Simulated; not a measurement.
# TlI: how the settings move a single-point run

Question: which choices in the input matter for TlI?

Program: an electronic-structure code. Level of theory: reference: DFT, PBE, all-electron PAW with datasets made for the crystal, scalar-relativistic. These are calculated values, not measurements.

**1. Starting point**

It takes space group Pm-3m (No. 221, cubic). The conventional cell has a = 4.267 Å, b = 4.267 Å, c = 4.267 Å, α = 90.00°, β = 90.00°, γ = 90.00°. Around Tl (site symmetry m-3m) lie 8 I at 3.70 Å. I (site symmetry m-3m) has 8 Tl at 3.70 Å as nearest neighbours.

Coordinates:

```cif
data_structure
_symmetry_space_group_name_H-M 'P 1'
_symmetry_Int_Tables_number 1
_cell_length_a 4.2668
_cell_length_b 4.2668
_cell_length_c 4.2668
_cell_angle_alpha 90.000
_cell_angle_beta 90.000
_cell_angle_gamma 90.000
_cell_volume 77.68
loop_
_atom_site_label
_atom_site_type_symbol
_atom_site_fract_x
_atom_site_fract_y
_atom_site_fract_z
_atom_site_occupancy
Tl1 Tl 0.00000 0.00000 0.00000 1
I1 I 0.50000 0.50000 0.50000 1
```

**2. The reference run**

Contents of input.yaml:

```yaml
crystal:
  lattice:
    - [4.2668319059, 0.0, 0.0]
    - [0.0, 4.2668319059, 0.0]
    - [0.0, 0.0, 4.2668319059]
  atoms:
    - { symbol: Tl, position: [0.0, 0.0, 0.0] }
    - { symbol: I, position: [0.5, 0.5, 0.5] }
kpoints:
  mp_grid: { grid: [6, 6, 6] }
scf:
  occupations: { method: fermi_dirac, width: 0.03 }
hamiltonian:
  xc: pbe
  pseudopotentials: { kind: all_electron, datasets: crystal }
output:
  forces: true
  stress: true
  eigenvalues: true
  efg: { contact_densities: true }
```

The run is started by

```sh
$ dft run input.yaml --threads 1 --pin off --max-ram 2048MiB --backend cpu --events-out ev --progress --plain --runs-dir out
```

**3. Changed: lower_state_search standard**

Changes to input.yaml since step 2:

```diff
@@ -12,2 +12,3 @@
   occupations: { method: fermi_dirac, width: 0.03 }
+  lower_state_search: standard
 hamiltonian:
```

Before running it: what results should come out? Wanted: for each run, ending; energy change; pressure; gap; force.

As calculated:

| run | ending | energy change | pressure (GPa) | gap (eV) | force (eV/Å) | cycles | time |
| --- | --- | --- | --- | --- | --- | --- | --- |
| reference | converged | 0 | 0.2 | 1.78 | 0.00 | 8 | 4.2 s |
| 1: lower_state_search standard | converged | 0.0 meV/atom | 0.2 | 1.78 | 0.00 | 8 | 4.1 s |

Residual by cycle in the longest SCF loop of each run; runs are numbered as in the table. The quantity is the density residual dr2, in eV.

```csv
cycle,reference,run 1
1,0.535,0.535
2,0.117,0.117
3,0.00716,0.00716
4,0.00199,0.00199
5,2.3e-5,2.3e-5
6,1.6e-6,1.6e-6
7,2.0e-7,2.0e-7
8,1.4e-9,1.4e-9
```

What this shows: The changed input (search for lower states) leaves the energy the same to the digits printed. The gap of the reference lacks spin-orbit coupling, though the cell holds I and Tl.

The gaps are Kohn-Sham values of a semilocal functional, not quasiparticle or optical gaps. Such gaps usually fall short of the measured ones; spin-orbit coupling, left out here, narrows gaps with I, Tl, so the two errors partly cancel.

Of two timed runs behind this (inputs of 2 atoms), the shorter took 4.1 s of wall time and the longer 4.2 s, on one thread of Arm Neoverse V1. The hosts were shared, so the times are rough. The program was a development build.
